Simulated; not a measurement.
# Sn2Pt: a slab and its surfaces, (111), 6 layers

Aim: cut a slab of Sn2Pt (111), 6 layers from the relaxed bulk, relax it, and get surface energy and work function. Methods of the runs shown: LAPW. Companion runs by PAW are cited. Its runs: bulk in the slab's orientation (LAPW); the reference run (LAPW); atoms relaxed (LAPW); no relativity (LAPW); Sb in place of Sn in the outer layer (LAPW); Sb in place of Sn in the middle layer (LAPW).

Computed with an electronic-structure code (DFT PBE, with the methods named in each step, unless a step's input says otherwise).

### 1 The structure to begin with

It takes space group Fm-3m (No. 225, cubic). Conventional cell: a = 6.554 Å, b = 6.554 Å, c = 6.554 Å, α = 90.00°, β = 90.00°, γ = 90.00°. Pt (site symmetry m-3m) is surrounded by 8 Sn at 2.84 Å. Sn (site symmetry -43m) has 4 Pt at 2.84 Å as nearest neighbours.

As a file:

```
CELL_PARAMETERS angstrom
0.00000 3.27693 -3.27693
-3.27693 0.00000 3.27693
6.55386 6.55386 6.55386
ATOMIC_POSITIONS crystal
Pt 0.00000 0.00000 0.00000
Pt 0.33333 0.66667 0.33333
Pt 0.66667 0.33333 0.66667
Sn 0.00000 0.00000 0.25000
Sn 0.33333 0.66667 0.58333
Sn 0.66667 0.33333 0.91667
Sn 0.33333 0.66667 0.08333
Sn 0.66667 0.33333 0.41667
Sn 0.00000 0.00000 0.75000
```

Atoms are numbered in the order of the input: Pt1, Pt2, Pt3, Sn4, Sn5, Sn6, Sn7, Sn8, Sn9.

### 2 Bulk in the slab's orientation, LAPW

File input.yaml:

```yaml
crystal:
  lattice:
    - [0.0, 3.2769286886, -3.2769286886]
    - [-3.2769286886, 0.0, 3.2769286886]
    - [6.5538573772, 6.5538573772, 6.5538573772]
  atoms:
    - { symbol: Pt, position: [0.0, 0.0, 0.0] }
    - { symbol: Pt, position: [0.333333333, 0.666666667, 0.333333333] }
    - { symbol: Pt, position: [0.666666667, 0.333333333, 0.666666667] }
    - { symbol: Sn, position: [0.0, 0.0, 0.25] }
    - { symbol: Sn, position: [0.333333333, 0.666666667, 0.583333333] }
    - { symbol: Sn, position: [0.666666667, 0.333333333, 0.916666667] }
    - { symbol: Sn, position: [0.333333333, 0.666666667, 0.083333333] }
    - { symbol: Sn, position: [0.666666667, 0.333333333, 0.416666667] }
    - { symbol: Sn, position: [0.0, 0.0, 0.75] }
kpoints:
  mp_grid: { grid: [10, 10, 4] }
scf:
  occupations: { method: fermi_dirac, width: 0.05 }
hamiltonian:
  xc: pbe
  pseudopotentials: { kind: all_electron, lapw: { basis_error: 0.001 } }
output:
  forces: true
  stress: true
  eigenvalues: true
```

Command:

```
dft run input.yaml --threads 2 --pin off --max-ram 4096MiB --backend cpu --events-out ev --progress --plain --runs-dir out
```

Log, cut to the lines that bear on the results:

```text
LAPW: plane waves up to 8.137 Å⁻¹, error target 1.0e-3 eV per atom; small_component_spin mean_spin; Sn in spheres of 1.410 Å, 22 of its electrons in bands, Dirac shells []; Pt in spheres of 1.428 Å, 42 of its electrons in bands, Dirac shells []
[...]
Pseudopotentials: kind: all_electron
Pseudopotential: Pt, LAPW, valence charge 42, Koelling and Harmon's equation, gaussian nucleus
Pseudopotential: Sn, LAPW, valence charge 22, Koelling and Harmon's equation, gaussian nucleus
Functional definition: PBE
[...]
Crystal: 9 atoms, lattice volume = 211.131 Å³
Basis set: ecut = 252.23914124297553 eV, 1889 PW (Γ), exchange–correlation at level 2
Bands: 155, of which v1, the nominal top of the filled ones, is band 129 counted from 1 (128 counted from 0)
Symmetry: 36 space group operations
Space group: Fm-3m (ITA 225), of the structure as read, at distance tolerance 6.0e-5 Å
k-points: 50 of 400
[...]
SCF iter   1: F=—  HF=-2511413.492266 eV  |F-HF|=—  |Δ(HF+E_count)|=         —  Δρ=2.04e-2  dr2=6.98e-1  ethr=2.70e-4  ⟨swp⟩=2.9  Hψ=48214  notcnv=0
[...]
the basis was enlarged: its passes take 863.5 KiB over the memory plan, 2 of 2 planned eigensolver slots
[...]
SCF iter   8: F=-2511412.572686 eV  HF=-2511412.572686 eV  |F-HF|=2.79e-9  |Δ(HF+E_count)|=   7.65e-7  Δρ=2.19e-6  dr2=1.47e-8  ethr=1.94e-10  ⟨swp⟩=3.0  Hψ=23430  notcnv=0
[...]
SCF converged after 8 iterations
Free energy (F): -2511412.572686 eV
[...]
E sigma→0 (E₀):  -2511412.559632 eV
Entropy (-TS):   -0.026108 eV (-2.901 meV/atom)
Fermi energy:    16.927990 eV
[...]
--- Forces (eV/Å), atoms counted from 1 ---
  atom   1  Pt     0.00000000     0.00000000     0.00000000
  atom   2  Pt     0.00000000     0.00000000     0.00000000
  atom   3  Pt    -0.00000000     0.00000000    -0.00000000
  atom   4  Sn     0.01436828     0.01436828     0.01436828
  atom   5  Sn     0.01436828     0.01436828     0.01436828
  atom   6  Sn     0.01436828     0.01436828     0.01436828
  atom   7  Sn    -0.01436828    -0.01436828    -0.01436828
  atom   8  Sn    -0.01436828    -0.01436828    -0.01436828
[...]
--- Stress (GPa, compression-positive) ---
       -0.041222      -0.072342      -0.072342
       -0.072342      -0.041222      -0.072342
       -0.072342      -0.072342      -0.041222
  P = ⅓ Tr σ = -0.0412 GPa (-0.412 kbar)
--- Band table (eV; the first three rows and the last of 50) ---
[...]
```

It took 3.6 min on 2 threads of Arm Neoverse V2, shared host; peak memory 2.4 GiB.

Read from it: pressure -0.04 GPa; no gap; largest force 0.025 eV/Å.

### 3 The slab

The slab cell holds 6 atoms: a = 4.634 Å, b = 4.634 Å, c = 21.676 Å, α = 90.00°, β = 90.00°, γ = 120.00°.

### 4 Slab as cut, LAPW

File input.yaml:

```yaml
crystal:
  lattice:
    - [4.6342769943, 0.0, 0.0]
    - [-2.3171384972, 4.0134016052, 0.0]
    - [0.0, 0.0, 21.6758]
  atoms:
    - { symbol: Sn, position: [0.0, 0.0, 0.3690750288] }
    - { symbol: Pt, position: [0.333333333, 0.666666667, 0.4127166857] }
    - { symbol: Sn, position: [0.666666667, 0.333333333, 0.4563583431] }
    - { symbol: Sn, position: [0.333333333, 0.666666667, 0.5436416569] }
    - { symbol: Pt, position: [0.666666667, 0.333333333, 0.5872833143] }
    - { symbol: Sn, position: [0.0, 0.0, 0.6309249712] }
kpoints:
  mp_grid: { grid: [10, 10, 1] }
scf:
  occupations: { method: fermi_dirac, width: 0.05 }
hamiltonian:
  xc: pbe
  pseudopotentials: { kind: all_electron, lapw: { basis_error: 0.001 } }
output:
  forces: true
  stress: true
  eigenvalues: true
  populations: true
  dos: { projected: true, de: 0.2, e_range: [-14, 8] }
efield:
  axis: 3
  amplitude: 0
  dipole_correction: true
```

Command:

```
dft run input.yaml --threads 2 --pin off --max-ram 4096MiB --backend cpu --events-out ev --progress --plain --runs-dir out
```

Log:

```text
Sn: projections on atomic orbitals take those of the free atom 1s2 2s2 2p6 3s2 3p6 3d10 4s2 4p6 4d10 5s2 5p2, of charge +0.00 (hamiltonian.pseudopotentials.projection_atoms)
Pt: projections on atomic orbitals take those of the free atom 1s2 2s2 2p6 3s2 3p6 3d10 4s2 4p6 4d10 4f14 5s2 5p6 5d9 6s1, of charge +0.00 (hamiltonian.pseudopotentials.projection_atoms)
LAPW: plane waves up to 8.137 Å⁻¹, error target 1.0e-3 eV per atom; small_component_spin mean_spin; Sn in spheres of 1.410 Å, 22 of its electrons in bands, Dirac shells []; Pt in spheres of 1.428 Å, 42 of its electrons in bands, Dirac shells []
Engine: dft
Pseudopotentials: kind: all_electron
Pseudopotential: Sn, LAPW, valence charge 22, Koelling and Harmon's equation, gaussian nucleus
Pseudopotential: Pt, LAPW, valence charge 42, Koelling and Harmon's equation, gaussian nucleus
Functional definition: PBE
  parameter kappa = 0.804
  parameter beta = 0.06672455060314922
  exchange = pbe_x(kappa = kappa, mu = beta*pi^2/3)
  correlation = pbe_c(beta = beta)
Crystal: 6 atoms, lattice volume = 403.153 Å³
Basis set: ecut = 252.23792665369535 eV, 3609 PW (Γ), exchange–correlation at level 2
Bands: 104, of which v1, the nominal top of the filled ones, is band 86 counted from 1 (85 counted from 0)
Symmetry: 6 space group operations
k-points: 14 of 100 (time reversal used)
Non-local potential: Sn, projectors of the file, none
Non-local potential: Pt, projectors of the file, none
Initial density: superposition of atomic densities (neutral atoms: chi_scale 0, normalization atom)
Initial wavefunctions: plane waves of lowest kinetic energy (no species holds an atomic orbital)
Functional: x = pbe(κ = 0.804, μ = 0.2195149727645171), c = pbe(β = 0.06672455060314922)
iter 1 solved again at ethr=5.97e-4 eV; its pass at ethr=1.00e-1 eV (dr2=1.03e0 eV) is discarded
SCF iter   1: F=—  HF=-1674274.450820 eV  |F-HF|=—  |Δ(HF+E_count)|=         —  Δρ=1.23e-2  dr2=1.03e0  ethr=5.97e-4  p=-0.000 e·Å  D=-3.45e-14 V/Å  ΔV_dip=0.00 eV  dr2_dipole=3.80e-25  V_vac-E_F(+/−)=5.11/5.11 eV  ⟨swp⟩=2.7  Hψ=9245  notcnv=0
efield: sawtooth ramp at fractional position 0.9500 (placed from the atoms, in the widest stretch of the axis that holds none; the zero of the levels goes with the place), width 0.1000; the density the first Hamiltonian is built on has a dipole p = 0.000 e·Å; the dipole correction subtracts the counter field D = 1.60e-13 V/Å, which shifts the + side's vacuum level by -0.00 eV against the − side's; the planar-averaged density in the ramp window peaks in size at 1.7e-6 e/Å³
preconditioner: auto → LDOS  [metal: Δε(μ)=0.083 eV  Ē_g=17.755 eV  σ=0.050 eV  W_gap=0.39  n_scr=94 (ndim 8)  ℏωp=16.1 eV  f_vac=0.613  D(μ)=2.84/eV (n_scr^D=6)  β→1.0]
SCF iter   2: F=—  HF=-1674274.246545 eV  |F-HF|=—  |Δ(HF+E_count)|=   2.04e-1  Δρ=5.72e-3  dr2=2.93e-1  ethr=5.97e-4  p=-0.000 e·Å  D=-2.62e-8 V/Å  ΔV_dip=0.00 eV  dr2_dipole=4.23e-13  V_vac-E_F(+/−)=4.17/4.17 eV  ⟨swp⟩=3.3  Hψ=4843  notcnv=0
SCF iter   3: F=—  HF=-1674273.826051 eV  |F-HF|=—  |Δ(HF+E_count)|=   4.20e-1  Δρ=1.90e-3  dr2=3.86e-2  ethr=1.70e-4  p=-0.000 e·Å  D=-1.43e-9 V/Å  ΔV_dip=0.00 eV  dr2_dipole=2.05e-14  V_vac-E_F(+/−)=4.34/4.34 eV  ⟨swp⟩=3.0  Hψ=4649  notcnv=0
iter 4 solved again at ethr=1.51e-6 eV; its pass at ethr=2.25e-5 eV (dr2=2.60e-3 eV) is discarded
SCF iter   4: F=—  HF=-1674273.799879 eV  |F-HF|=—  |Δ(HF+E_count)|=         —  Δρ=6.55e-4  dr2=2.60e-3  ethr=1.51e-6  p=0.000 e·Å  D=1.67e-9 V/Å  ΔV_dip=-0.00 eV  dr2_dipole=6.37e-15  V_vac-E_F(+/−)=4.20/4.20 eV  ⟨swp⟩=2.0  Hψ=7419  notcnv=0
the basis was enlarged: its passes take 856.7 KiB over the memory plan, 2 of 2 planned eigensolver slots
SCF iter   5: F=—  HF=-1674273.799211 eV  |F-HF|=—  |Δ(HF+E_count)|=   6.68e-4  Δρ=1.99e-4  dr2=2.60e-4  ethr=1.51e-6  p=0.000 e·Å  D=1.11e-8 V/Å  ΔV_dip=-0.00 eV  dr2_dipole=1.51e-15  V_vac-E_F(+/−)=4.15/4.15 eV  ⟨swp⟩=3.0  Hψ=4251  notcnv=0
SCF iter   6: F=—  HF=-1674273.799321 eV  |F-HF|=—  |Δ(HF+E_count)|=   1.10e-4  Δρ=7.44e-5  dr2=3.90e-5  ethr=1.51e-7  p=0.000 e·Å  D=2.62e-8 V/Å  ΔV_dip=-0.00 eV  dr2_dipole=3.22e-16  V_vac-E_F(+/−)=4.14/4.14 eV  ⟨swp⟩=3.0  Hψ=4275  notcnv=0
SCF iter   7: F=—  HF=-1674273.799343 eV  |F-HF|=—  |Δ(HF+E_count)|=   2.14e-5  Δρ=2.22e-5  dr2=3.73e-6  ethr=2.27e-8  p=0.000 e·Å  D=1.25e-8 V/Å  ΔV_dip=-0.00 eV  dr2_dipole=1.53e-17  V_vac-E_F(+/−)=4.13/4.13 eV  ⟨swp⟩=3.0  Hψ=4353  notcnv=0
SCF iter   8: F=—  HF=-1674273.799345 eV  |F-HF|=—  |Δ(HF+E_count)|=   2.73e-6  Δρ=7.61e-6  dr2=5.16e-7  ethr=2.17e-9  p=0.000 e·Å  D=1.12e-8 V/Å  ΔV_dip=-0.00 eV  dr2_dipole=8.50e-16  V_vac-E_F(+/−)=4.13/4.13 eV  ⟨swp⟩=3.0  Hψ=4359  notcnv=0
SCF iter   9: F=-1674273.799345 eV  HF=-1674273.799345 eV  |F-HF|=6.85e-8  |Δ(HF+E_count)|=   1.59e-7  Δρ=2.21e-6  dr2=2.05e-8  ethr=3.00e-10  p=0.000 e·Å  D=4.31e-9 V/Å  ΔV_dip=-0.00 eV  dr2_dipole=1.61e-16  V_vac-E_F(+/−)=4.13/4.13 eV  ⟨swp⟩=3.0  Hψ=4312  notcnv=0
SCF 1 converged in 9 iterations: F = -1674273.799345 eV  dr2 = 2.05e-8
SCF converged after 9 iterations
Free energy (F): -1674273.799345 eV
Harris-Foulkes:  -1674273.799345 eV  (|F-HF|=6.85e-8)
Internal energy: -1674273.766323 eV  (E = F + TS)
E sigma→0 (E₀):  -1674273.782834 eV
Entropy (-TS):   -0.033023 eV (-5.504 meV/atom)
Fermi energy:    3.137884 eV
Dipole field:    D = 0.000000 V/Å  (p = 0.000000 e·Å, saw-weighted, corrected)
Work function:   Φ+ = 4.1277 eV   Φ− = 4.1277 eV
Levels:          The Fermi level and band energies are counted from a zero that moves with the ramp; work functions are not
--- Per-component energies (eV) ---
  E_band       = -12502.236994
  E_kinetic    = 1844900.541486
  E_xc         = -37377.025761
  E_efield     = 0.000000  (sawtooth field / dipole correction)
  E_electrostatic = -3481797.282048  (all electrons and nuclei)
  E_smearing   = -0.033023  (= −TS)
  E_closure    = 0.000000  (closes the sum)
  E_atoms      = -1674244.877045  (free atoms, spherical and without spin; not in F)
  Σ components = -1674273.799345   (vs F -1674273.799345, Δ=0.00e0)
  Basis errors (estimates in eV, not in F): energy 4.1e-4 per atom: plane waves 3.8e-4 (2.2e-4 summed), levels above the bands 4.5e-63, relativity 6.9e-8, radial functions 3.0e-5, core shells 3.9e-8; eigenvalues (radial functions only) 8.7e-7; not estimated: angular momenta, meshes, grids; target (lapw.basis_error) 1.0e-3; muffin-tin radii Sn 1.410 Å, Pt 1.428 Å
--- Forces (eV/Å), atoms counted from 1 ---
  atom   1  Sn     0.00000000     0.00000000    -0.02213032
  atom   2  Pt    -0.00000000    -0.00000000     0.53872994
  atom   3  Sn     0.00000000    -0.00000000    -0.37003716
  atom   4  Sn     0.00000000     0.00000000     0.37003716
  atom   5  Pt     0.00000000     0.00000000    -0.53872992
  atom   6  Sn    -0.00000000    -0.00000000     0.02213033
  max |Σ_I F_I| component: 3.22e-8 eV/Å
--- Stress (GPa, compression-positive) ---
       -1.879306       0.000000       0.000000
        0.000000      -1.879306       0.000000
        0.000000       0.000000      -0.480993
  P = ⅓ Tr σ = -1.4132 GPa (-14.132 kbar)
--- Band table (eV; the first three rows and the last of 14) ---
  k-point 0: bands = ["-300.0214", "-300.0214", "-300.0214", "-300.0214", "-300.0050", "-300.0050", "-299.9843", "-299.9843", "-299.9843", "-299.9843", "-126.4394", "-126.4392", "-126.2110", "-126.2110", "-95.1923", "-95.1923", "-82.2389", "-82.2378", "-82.2192", "-82.2192", "-82.2181", "-82.2181", "-82.0551", "-82.0551", "-81.9635", "-81.9635", "-81.9635", "-81.9635", "-63.7651", "-63.7651", "-63.7523", "-63.7523", "-63.7345", "-63.7345", "-63.7345", "-63.7345", "-63.7209", "-63.7209", "-63.7209", "-63.7209", "-63.7198", "-63.7198", "-49.4493", "-49.4493", "-49.4492", "-49.4492", "-49.3633", "-49.3631", "-18.5464", "-18.5464", "-18.5049", "-18.4853", "-18.4853", "-18.4391", "-18.4239", "-18.4239", "-18.4096", "-18.4096", "-18.2574", "-18.2559", "-18.2247", "-18.2247", "-18.2170", "-18.2170", "-18.1558", "-18.1558", "-18.1513", "-18.1513", "-7.4375", "-6.1775", "-3.6245", "-1.5166", "-1.2776", "-1.2776", "-1.0393", "-1.0393", "-0.3431", "0.1961", "0.1961", "0.2673", "0.2673", "0.7953", "2.8855", "3.6666", "3.6666", "4.2003", "4.3018", "5.2043", "5.2043", "5.4082", "6.0685", "6.0685", "6.1882", "6.1882", "6.8798", "7.0389", "7.0714", "8.0577", "8.2879", "8.4171", "8.4171", "8.6069", "9.6179", "9.8797"]
  k-point 1: bands = ["-300.0214", "-300.0214", "-300.0214", "-300.0214", "-300.0050", "-300.0050", "-299.9843", "-299.9843", "-299.9843", "-299.9843", "-126.4394", "-126.4392", "-126.2110", "-126.2110", "-95.1923", "-95.1923", "-82.2389", "-82.2379", "-82.2192", "-82.2192", "-82.2181", "-82.2181", "-82.0551", "-82.0551", "-81.9635", "-81.9635", "-81.9635", "-81.9635", "-63.7651", "-63.7651", "-63.7523", "-63.7523", "-63.7345", "-63.7345", "-63.7345", "-63.7345", "-63.7209", "-63.7209", "-63.7209", "-63.7209", "-63.7198", "-63.7198", "-49.4493", "-49.4493", "-49.4493", "-49.4493", "-49.3633", "-49.3631", "-18.5456", "-18.5421", "-18.5036", "-18.4858", "-18.4833", "-18.4394", "-18.4249", "-18.4249", "-18.4106", "-18.4093", "-18.2571", "-18.2559", "-18.2258", "-18.2249", "-18.2186", "-18.2172", "-18.1566", "-18.1557", "-18.1526", "-18.1511", "-7.3381", "-6.0739", "-3.6257", "-2.0537", "-1.2387", "-1.1035", "-0.9789", "-0.8093", "-0.2883", "0.1375", "0.1457", "0.2804", "0.3042", "0.7869", "2.2384", "3.3379", "3.7035", "3.9731", "4.2722", "4.3876", "4.7447", "5.6616", "6.1056", "6.1606", "6.6425", "6.7225", "7.0567", "7.2293", "7.3846", "8.0878", "8.2892", "8.4098", "8.6383", "8.9265", "9.3828", "10.2435"]
  k-point 2: bands = ["-300.0214", "-300.0214", "-300.0214", "-300.0214", "-300.0050", "-300.0050", "-299.9843", "-299.9843", "-299.9843", "-299.9843", "-126.4394", "-126.4393", "-126.2110", "-126.2110", "-95.1923", "-95.1923", "-82.2388", "-82.2379", "-82.2192", "-82.2191", "-82.2182", "-82.2181", "-82.0551", "-82.0551", "-81.9636", "-81.9636", "-81.9635", "-81.9635", "-63.7651", "-63.7651", "-63.7523", "-63.7523", "-63.7345", "-63.7345", "-63.7345", "-63.7345", "-63.7209", "-63.7209", "-63.7209", "-63.7209", "-63.7198", "-63.7198", "-49.4494", "-49.4494", "-49.4493", "-49.4493", "-49.3633", "-49.3631", "-18.5436", "-18.5299", "-18.5010", "-18.4855", "-18.4779", "-18.4407", "-18.4279", "-18.4275", "-18.4140", "-18.4085", "-18.2565", "-18.2559", "-18.2288", "-18.2256", "-18.2231", "-18.2178", "-18.1587", "-18.1558", "-18.1554", "-18.1506", "-7.0441", "-5.7708", "-3.6522", "-2.7002", "-1.2017", "-1.1272", "-0.8084", "-0.4854", "-0.3045", "0.0610", "0.1331", "0.2799", "0.2892", "0.7501", "1.4840", "2.5322", "2.6814", "3.4750", "3.9182", "4.1368", "4.6405", "5.6315", "6.2488", "6.5523", "6.8647", "7.3410", "7.4117", "7.5048", "7.7058", "7.9401", "8.6161", "8.8895", "9.2920", "9.4082", "10.2999", "10.7595"]
  k-point 13: bands = ["-300.0214", "-300.0214", "-300.0214", "-300.0214", "-300.0050", "-300.0050", "-299.9843", "-299.9843", "-299.9843", "-299.9843", "-126.4393", "-126.4393", "-126.2110", "-126.2110", "-95.1923", "-95.1923", "-82.2385", "-82.2383", "-82.2193", "-82.2187", "-82.2186", "-82.2180", "-82.0551", "-82.0551", "-81.9636", "-81.9636", "-81.9635", "-81.9635", "-63.7651", "-63.7651", "-63.7523", "-63.7523", "-63.7345", "-63.7345", "-63.7345", "-63.7345", "-63.7209", "-63.7209", "-63.7209", "-63.7209", "-63.7198", "-63.7198", "-49.4495", "-49.4495", "-49.4495", "-49.4494", "-49.3632", "-49.3632", "-18.5264", "-18.4887", "-18.4814", "-18.4794", "-18.4667", "-18.4646", "-18.4428", "-18.4363", "-18.4361", "-18.3871", "-18.2567", "-18.2566", "-18.2373", "-18.2370", "-18.2272", "-18.2266", "-18.1640", "-18.1639", "-18.1535", "-18.1532", "-5.1346", "-4.5936", "-4.0984", "-4.0576", "-1.8988", "-1.3981", "-1.2673", "-0.6246", "-0.3830", "-0.0853", "-0.0691", "0.0281", "0.3114", "0.3386", "0.6250", "0.7178", "2.2550", "2.7629", "2.8711", "3.3257", "5.1269", "5.7588", "6.0746", "7.6917", "7.8991", "8.1586", "8.3884", "8.4397", "9.1224", "9.4858", "9.6145", "9.8124", "9.9743", "10.1276", "10.2671", "10.4809"]
--- Löwdin populations: 6 sites ---
  site symbol       q [e]
     0     Sn     50.0269
     1     Pt     77.8202
     2     Sn     49.9679
     3     Sn     49.9679
     4     Pt     77.8202
     5     Sn     50.0269
  spilling = 0.001039 (of n_electrons = 356.000000)
```

It took 2.6 min on 2 threads of Arm Neoverse V2, shared host; peak memory 1.2 GiB.

In short: no gap; largest force 0.539 eV/Å; work function 4.13 eV.

States per cell in windows of 1 eV (zero at the Fermi level; grid of 0.20 eV, so sharp peaks spill over the borders):

```
from  to  total  Sn 5p  Pt 5d  Sn 5s  Pt 6s
 -10  -9   0.95   0.19   0.02   0.55   0.17
  -9  -8   1.65   0.33   0.08   1.01   0.21
  -8  -7   2.30   0.40   0.23   1.57   0.08
  -7  -6   2.35   0.32   0.53   1.46   0.03
  -6  -5   0.63   0.19   0.17   0.21   0.05
  -5  -4   3.77   1.50   1.79   0.19   0.24
  -4  -3   8.72   1.79   6.33   0.26   0.26
  -3  -2   8.55   0.91   6.90   0.38   0.26
  -2  -1   3.44   1.54   1.31   0.40   0.10
  -1   0   2.96   1.89   0.63   0.26   0.08
   0   1   3.31   2.08   0.61   0.42   0.06
   1   2   2.78   1.93   0.29   0.36   0.04
   2   3   2.57   1.81   0.26   0.26   0.10
   3   4   4.29   2.60   0.35   0.19   0.44
   4   5   6.14   2.75   0.20   0.10   0.67
```

[end of part 1 of 2]
